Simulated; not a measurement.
# C7H7O radical: geometry at several levels, part 2 of 2

Aim: geometry at several levels, for C7H7O radical, with the cost of each level. Spin multiplicity 2.

Gaussian bases.

## Step 5: Relaxation, LDA/def2-SVP

Input file input.yaml:

```yaml
crystal:
  periodic: [false, false, false]
  atoms:
    - { symbol: C, position_ang: [-2.29659595, -0.50061471, -0.25892067] }
    - { symbol: C, position_ang: [-0.80997318, -0.42933091, -0.12305766] }
    - { symbol: C, position_ang: [0.02048266, -1.54670182, -0.18768239] }
    - { symbol: C, position_ang: [1.42134013, -1.4296345, -0.05392604] }
    - { symbol: C, position_ang: [2.02892858, -0.16370567, 0.15079655] }
    - { symbol: C, position_ang: [1.24520308, 0.97394773, 0.22185316] }
    - { symbol: C, position_ang: [-0.20880623, 0.90500924, 0.08924151] }
    - { symbol: O, position_ang: [-0.92686314, 1.93276339, 0.15525323] }
    - { symbol: H, position_ang: [-2.79040352, -0.07710801, 0.64045173] }
    - { symbol: H, position_ang: [-2.64957744, -1.53734381, -0.41462225] }
    - { symbol: H, position_ang: [-2.64086666, 0.13312029, -1.10292455] }
    - { symbol: H, position_ang: [-0.42546839, -2.54198819, -0.34580624] }
    - { symbol: H, position_ang: [2.04935692, -2.33183251, -0.10937658] }
    - { symbol: H, position_ang: [3.12310137, -0.09486042, 0.25236283] }
    - { symbol: H, position_ang: [1.67668177, 1.97374988, 0.37983737] }
magnetization:
  spin_polarized: true
  initial_magnetization: 1
basis:
  gaussian: { orbitals: def2-SVP }
hamiltonian:
  xc: lda
relax:
  f_tol: 0.004
  max_steps: 150
```

On the command line:

```console
dft run input.yaml --threads 4 --pin off --max-ram 10240MiB --backend cpu --events-out ev --progress --plain --runs-dir out
```

The program printed:

```text
Warning: RAYON_NUM_THREADS=4 ignored (pool sized by the plan → 4); use --threads N
The last accepted step is kept in <dir> (removed where the run ends without a failure and the disk answers)
Engine: dft, x86_64-unknown-linux-gnu
Functional definition: SPW92
  exchange = slater_x
  correlation = pw_c
1655 factors; their error is unknown
mean field evaluation 1: about -9316.6951 eV, gradient 5.0e1 eV
mean field evaluation 2: about -9303.4024 eV, gradient 7.2e1 eV
mean field evaluation 4: about -9329.5410 eV, gradient 3.9e0 eV
mean field evaluation 8: about -9329.6226 eV, gradient 2.1e-1 eV
mean field evaluation 16: about -9329.5271 eV, gradient 2.6e-3 eV
mean field evaluation 32: about -9329.4996 eV, gradient 1.5e0 eV
mean field -9329.52714030 eV, -342.8537986255 hartree, gradient 2.7e-5 eV, S^2 0.755606; 4 other end points of the search recorded, 0 dependent functions left out
the calculation of the forces begins
reference -9329.52717270 eV, -342.8537998161 hartree; 29, 28 occupied and 118, 119 virtual orbitals, 1655 factors
relax step   1: F+E_penalty+E_count = -9329.52714030 eV  Δ(F+E_penalty+E_count) = +0.000e0 eV  max|allowed force component| = 6.900e-1 eV/Å  Δτ_max = 0.0000 Å  (89 SCF iters, accepted)
these checks for a lower state are left out or cut short: starts, cluster_reference, orbital_swaps, neighbouring_geometries, increment
1655 factors; their error is unknown
mean field -9329.55479935 eV, -342.8548150768 hartree, gradient 1.2e-5 eV, S^2 0.755370; 0 other end points of the search recorded, 0 dependent functions left out
the calculation of the forces begins
reference -9329.55483157 eV, -342.8548162610 hartree; 29, 28 occupied and 118, 119 virtual orbitals, 1655 factors
relax step   2: F+E_penalty+E_count = -9329.55479935 eV  Δ(F+E_penalty+E_count) = -2.766e-2 eV  max|allowed force component| = 2.722e-1 eV/Å  Δτ_max = 0.0260 Å  (38 SCF iters, accepted)
these checks for a lower state are left out or cut short: starts, cluster_reference, orbital_swaps, neighbouring_geometries, increment
1655 factors; their error is unknown
mean field -9329.55721290 eV, -342.8549037730 hartree, gradient 1.3e-5 eV, S^2 0.755278; 0 other end points of the search recorded, 0 dependent functions left out
the calculation of the forces begins
reference -9329.55724504 eV, -342.8549049543 hartree; 29, 28 occupied and 118, 119 virtual orbitals, 1655 factors
relax step   3: F+E_penalty+E_count = -9329.55721290 eV  Δ(F+E_penalty+E_count) = -2.414e-3 eV  max|allowed force component| = 9.529e-2 eV/Å  Δτ_max = 0.0129 Å  (38 SCF iters, accepted)
these checks for a lower state are left out or cut short: starts, cluster_reference, orbital_swaps, neighbouring_geometries, increment
1655 factors; their error is unknown
mean field -9329.55735279 eV, -342.8549089139 hartree, gradient 1.4e-5 eV, S^2 0.755269; 0 other end points of the search recorded, 0 dependent functions left out
the calculation of the forces begins
reference -9329.55738492 eV, -342.8549100948 hartree; 29, 28 occupied and 118, 119 virtual orbitals, 1655 factors
relax step   4: F+E_penalty+E_count = -9329.55735279 eV  Δ(F+E_penalty+E_count) = -1.399e-4 eV  max|allowed force component| = 7.234e-2 eV/Å  Δτ_max = 0.0086 Å  (37 SCF iters, accepted)
these checks for a lower state are left out or cut short: starts, cluster_reference, orbital_swaps, neighbouring_geometries, increment
1655 factors; their error is unknown
mean field evaluation 64: about -9329.5576 eV, gradient 4.4e-4 eV
mean field -9329.55755608 eV, -342.8549163846 hartree, gradient 2.1e-5 eV, S^2 0.755279; 0 other end points of the search recorded, 0 dependent functions left out
the calculation of the forces begins
reference -9329.55758822 eV, -342.8549175659 hartree; 29, 28 occupied and 118, 119 virtual orbitals, 1655 factors
relax step   5: F+E_penalty+E_count = -9329.55755608 eV  Δ(F+E_penalty+E_count) = -2.033e-4 eV  max|allowed force component| = 9.083e-4 eV/Å  Δτ_max = 0.0036 Å  (31 SCF iters, accepted)
1655 factors; their error is unknown
mean field evaluation 96: about -9326.5405 eV, gradient 1.4e1 eV
mean field -9329.55755608 eV, -342.8549163846 hartree, gradient 2.2e-5 eV, S^2 0.755279; 5 other end points of the search recorded, 0 dependent functions left out
the calculation of the forces begins
reference -9329.55758822 eV, -342.8549175659 hartree; 29, 28 occupied and 118, 119 virtual orbitals, 1655 factors
Total energy: -9329.55758822 eV, -342.8549175659 hartree
Atom 0 at    -2.271125    -0.494815    -0.255961 Å, force    -0.000720     0.000672    -0.000087 eV/Å
Atom 1 at    -0.804059    -0.437693    -0.123556 Å, force     0.000336    -0.000221    -0.000020 eV/Å
Atom 2 at     0.022376    -1.546269    -0.187457 Å, force    -0.000196    -0.000251    -0.000162 eV/Å
Atom 3 at     1.411790    -1.422693    -0.054005 Å, force     0.000034     0.000337    -0.000043 eV/Å
Atom 4 at     2.011316    -0.163737     0.149620 Å, force    -0.000620     0.000282    -0.000068 eV/Å
Atom 5 at     1.227857     0.963104     0.219410 Å, force     0.000480     0.000026    -0.000104 eV/Å
Atom 6 at    -0.212068     0.886246     0.087514 Å, force    -0.000426     0.000351    -0.000096 eV/Å
Atom 7 at    -0.935131     1.898887     0.148816 Å, force     0.000908    -0.000499    -0.000103 eV/Å
Atom 8 at    -2.758324    -0.054914     0.643129 Å, force     0.000117     0.000218    -0.000244 eV/Å
Atom 9 at    -2.642213    -1.527505    -0.412229 Å, force     0.000201    -0.000548    -0.000017 eV/Å
Atom 10 at    -2.609435     0.154376    -1.094630 Å, force    -0.000457     0.000001     0.000354 eV/Å
Atom 11 at    -0.424466    -2.544654    -0.346677 Å, force     0.000093    -0.000313     0.000089 eV/Å
Atom 12 at     2.044905    -2.325204    -0.109457 Å, force     0.000351    -0.000068     0.000091 eV/Å
Atom 13 at     3.108107    -0.091398     0.251766 Å, force     0.000121    -0.000332     0.000022 eV/Å
Atom 14 at     1.647009     1.971740     0.377196 Å, force    -0.000222     0.000344     0.000389 eV/Å
Dipole moment:     0.258145    -0.577068    -0.048198 e Å
```

Run time: 21 s. Hardware: 4 threads of Intel Xeon at 2.50GHz (Skylake/Cascade Lake), shared host; peak memory 0.27 GiB.

Relaxation path:

| step | E - E(step 1) (eV) | largest force component (eV/Å) |
| --- | --- | --- |
| 1 | 0.0000 | 0.6900 |
| 2 | -0.0277 | 0.2722 |
| 3 | -0.0301 | 0.0953 |
| 4 | -0.0302 | 0.0723 |
| 5 | -0.0304 | 0.0009 |

Step 1 is the start.

Before: Bond lengths (14 of 15 bonds, heavy atoms first): C1–C2 1.495 Å, C2–C3 1.394 Å, C3–C4 1.412 Å, C4–C5 1.419 Å, C5–C6 1.383 Å, C2–C7 1.479 Å, C6–C7 1.462 Å, C7–O8 1.255 Å, C1–H9 1.110 Å, C1–H10 1.106 Å, C1–H11 1.110 Å, C3–H12 1.102 Å, C4–H13 1.101 Å, C5–H14 1.101 Å. Angles (14 of 24 angles, heavy atoms first): C1–C2–C3 123.4°, C1–C2–C7 117.4°, C3–C2–C7 119.2°, C2–C3–C4 121.4°, C3–C4–C5 120.8°, C4–C5–C6 119.9°, C5–C6–C7 121.3°, C2–C7–C6 117.4°, C2–C7–O8 120.9°, C6–C7–O8 121.7°, C2–C1–H9 110.5°, C2–C1–H10 112.0°, C2–C1–H11 110.5°, C2–C3–H12 119.3°.

After: Bond lengths (14 of 15 bonds, heavy atoms first): C1–C2 1.474 Å, C2–C3 1.384 Å, C3–C4 1.401 Å, C4–C5 1.409 Å, C5–C6 1.374 Å, C2–C7 1.466 Å, C6–C7 1.448 Å, C7–O8 1.246 Å, C1–H9 1.113 Å, C1–H10 1.108 Å, C1–H11 1.113 Å, C3–H12 1.105 Å, C4–H13 1.104 Å, C5–H14 1.104 Å. Angles (14 of 24 angles, heavy atoms first): C1–C2–C3 124.0°, C1–C2–C7 116.7°, C3–C2–C7 119.3°, C2–C3–C4 121.1°, C3–C4–C5 121.0°, C4–C5–C6 119.8°, C5–C6–C7 121.3°, C2–C7–C6 117.6°, C2–C7–O8 120.5°, C6–C7–O8 122.0°, C2–C1–H9 110.3°, C2–C1–H10 112.5°, C2–C1–H11 110.3°, C2–C3–H12 119.3°.

## Step 6: Relaxation, PBE-D4/def2-SVP

input.yaml: that of step 5 with these lines changed.

```diff
@@ -24,3 +24,4 @@
 hamiltonian:
-  xc: lda
+  xc: pbe
+  dispersion: d4
 relax:
```

On the command line:

```console
dft run input.yaml --threads 4 --pin off --max-ram 10240MiB --backend cpu --events-out ev --progress --plain --runs-dir out
```

The program printed, shortened:

```text
Warning: RAYON_NUM_THREADS=4 ignored (pool sized by the plan → 4); use --threads N
[...]
Functional definition: PBE
[...]
1655 factors; their error is unknown
[...]
mean field -9400.66133515 eV, -345.4679320695 hartree, gradient 4.3e-5 eV, S^2 0.763849; 4 other end points of the search recorded, 0 dependent functions left out
[...]
reference -9400.66136994 eV, -345.4679333482 hartree; 29, 28 occupied and 118, 119 virtual orbitals, 1655 factors
relax step   1: F+E_penalty+E_count = -9401.06071879 eV  Δ(F+E_penalty+E_count) = +0.000e0 eV  max|allowed force component| = 2.660e-2 eV/Å  Δτ_max = 0.0000 Å  (92 SCF iters, accepted)
[...]
relax step   3: F+E_penalty+E_count = -9401.06078691 eV  Δ(F+E_penalty+E_count) = -4.090e-5 eV  max|allowed force component| = 8.094e-3 eV/Å  Δτ_max = 0.0015 Å  (30 SCF iters, accepted)
[...]
Atom 5 at     1.245369     0.973901     0.222136 Å, force     0.001722    -0.000941    -0.000215 eV/Å
Atom 6 at    -0.208336     0.904141     0.089813 Å, force     0.000501    -0.003073     0.001156 eV/Å
Atom 7 at    -0.926125     1.932708     0.153787 Å, force     0.000088     0.001470    -0.000635 eV/Å
Atom 8 at    -2.790265    -0.076474     0.640743 Å, force     0.000088    -0.000019    -0.000248 eV/Å
Atom 9 at    -2.650289    -1.536893    -0.414004 Å, force    -0.000060     0.000182     0.000042 eV/Å
Atom 10 at    -2.641248     0.133504    -1.102719 Å, force    -0.000030    -0.000019     0.000199 eV/Å
Atom 11 at    -0.423929    -2.543049    -0.346454 Å, force     0.001158    -0.000134     0.000333 eV/Å
Atom 12 at     2.048755    -2.331841    -0.109762 Å, force    -0.000518    -0.000125    -0.000231 eV/Å
Atom 13 at     3.123991    -0.095993     0.252612 Å, force    -0.000359    -0.000794     0.000078 eV/Å
Atom 14 at     1.674072     1.975000     0.380068 Å, force    -0.001892     0.000563    -0.000115 eV/Å
Dipole moment:     0.262490    -0.571172    -0.047078 e Å
```

It took 37 s on 4 threads of Intel Xeon at 2.50GHz (Skylake/Cascade Lake), shared host; peak memory 0.28 GiB.

Step by step:

| step | energy from step 1 (eV) | largest force component (eV/Å) |
| --- | --- | --- |
| 1 | 0.0000 | 0.0266 |
| 2 | 0.0000 | 0.0329 |
| 3 | -0.0001 | 0.0081 |
| 4 | -0.0001 | 0.0031 |

Step 1 is the start.

Before: Bond lengths (14 of 15 bonds, heavy atoms first): C1–C2 1.495 Å, C2–C3 1.394 Å, C3–C4 1.412 Å, C4–C5 1.419 Å, C5–C6 1.383 Å, C2–C7 1.479 Å, C6–C7 1.462 Å, C7–O8 1.255 Å, C1–H9 1.110 Å, C1–H10 1.106 Å, C1–H11 1.110 Å, C3–H12 1.102 Å, C4–H13 1.101 Å, C5–H14 1.101 Å. Angles (14 of 24 angles, heavy atoms first): C1–C2–C3 123.4°, C1–C2–C7 117.4°, C3–C2–C7 119.2°, C2–C3–C4 121.4°, C3–C4–C5 120.8°, C4–C5–C6 119.9°, C5–C6–C7 121.3°, C2–C7–C6 117.4°, C2–C7–O8 120.9°, C6–C7–O8 121.7°, C2–C1–H9 110.5°, C2–C1–H10 112.0°, C2–C1–H11 110.5°, C2–C3–H12 119.3°.

After: Bond lengths (14 of 15 bonds, heavy atoms first): C1–C2 1.494 Å, C2–C3 1.394 Å, C3–C4 1.412 Å, C4–C5 1.419 Å, C5–C6 1.384 Å, C2–C7 1.479 Å, C6–C7 1.461 Å, C7–O8 1.256 Å, C1–H9 1.110 Å, C1–H10 1.106 Å, C1–H11 1.110 Å, C3–H12 1.102 Å, C4–H13 1.101 Å, C5–H14 1.101 Å. Angles (14 of 24 angles, heavy atoms first): C1–C2–C3 123.4°, C1–C2–C7 117.4°, C3–C2–C7 119.2°, C2–C3–C4 121.3°, C3–C4–C5 120.9°, C4–C5–C6 119.8°, C5–C6–C7 121.3°, C2–C7–C6 117.5°, C2–C7–O8 120.9°, C6–C7–O8 121.7°, C2–C1–H9 110.5°, C2–C1–H10 112.0°, C2–C1–H11 110.5°, C2–C3–H12 119.4°.

## Step 7: Geometries side by side

```tsv
level	C1–C2 (Å)	C2–C3 (Å)	C2–C7 (Å)	rotational constants (MHz)	dipole (D)	CPU time
HF/STO-3G	1.5252	1.4136	1.4508	3213.7, 2179.9, 1309.3	1.45	62 s
HF/6-31G*	1.5053	1.3901	1.4503	3322.5, 2252.1, 1353.3	2.83	3 min
LDA/def2-SVP	1.4741	1.3842	1.4655	3350.5, 2258.3, 1360.3	3.05	72 s
PBE-D4/def2-SVP	1.4939	1.3938	1.4788	3278.5, 2225.2, 1336.5	3.03	2 min
```

Constants are for the commonest isotopes at the equilibrium geometry; times are CPU times of the relaxations.

## Step 8: Results

This closing draws on all 2 parts.

| quantity | value |
| --- | --- |
| C1–C2 at PBE-D4/def2-SVP | 1.494 Å |
| C2–C3 at PBE-D4/def2-SVP | 1.394 Å |
| C2–C7 at PBE-D4/def2-SVP | 1.479 Å |

**Reading.** The C1–C2 distance spreads over 0.051 Å, from LDA/def2-SVP (shortest) to HF/STO-3G. <S²> exceeds the pure value by up to 1.09: some mean fields break spin symmetry, which blurs their results.
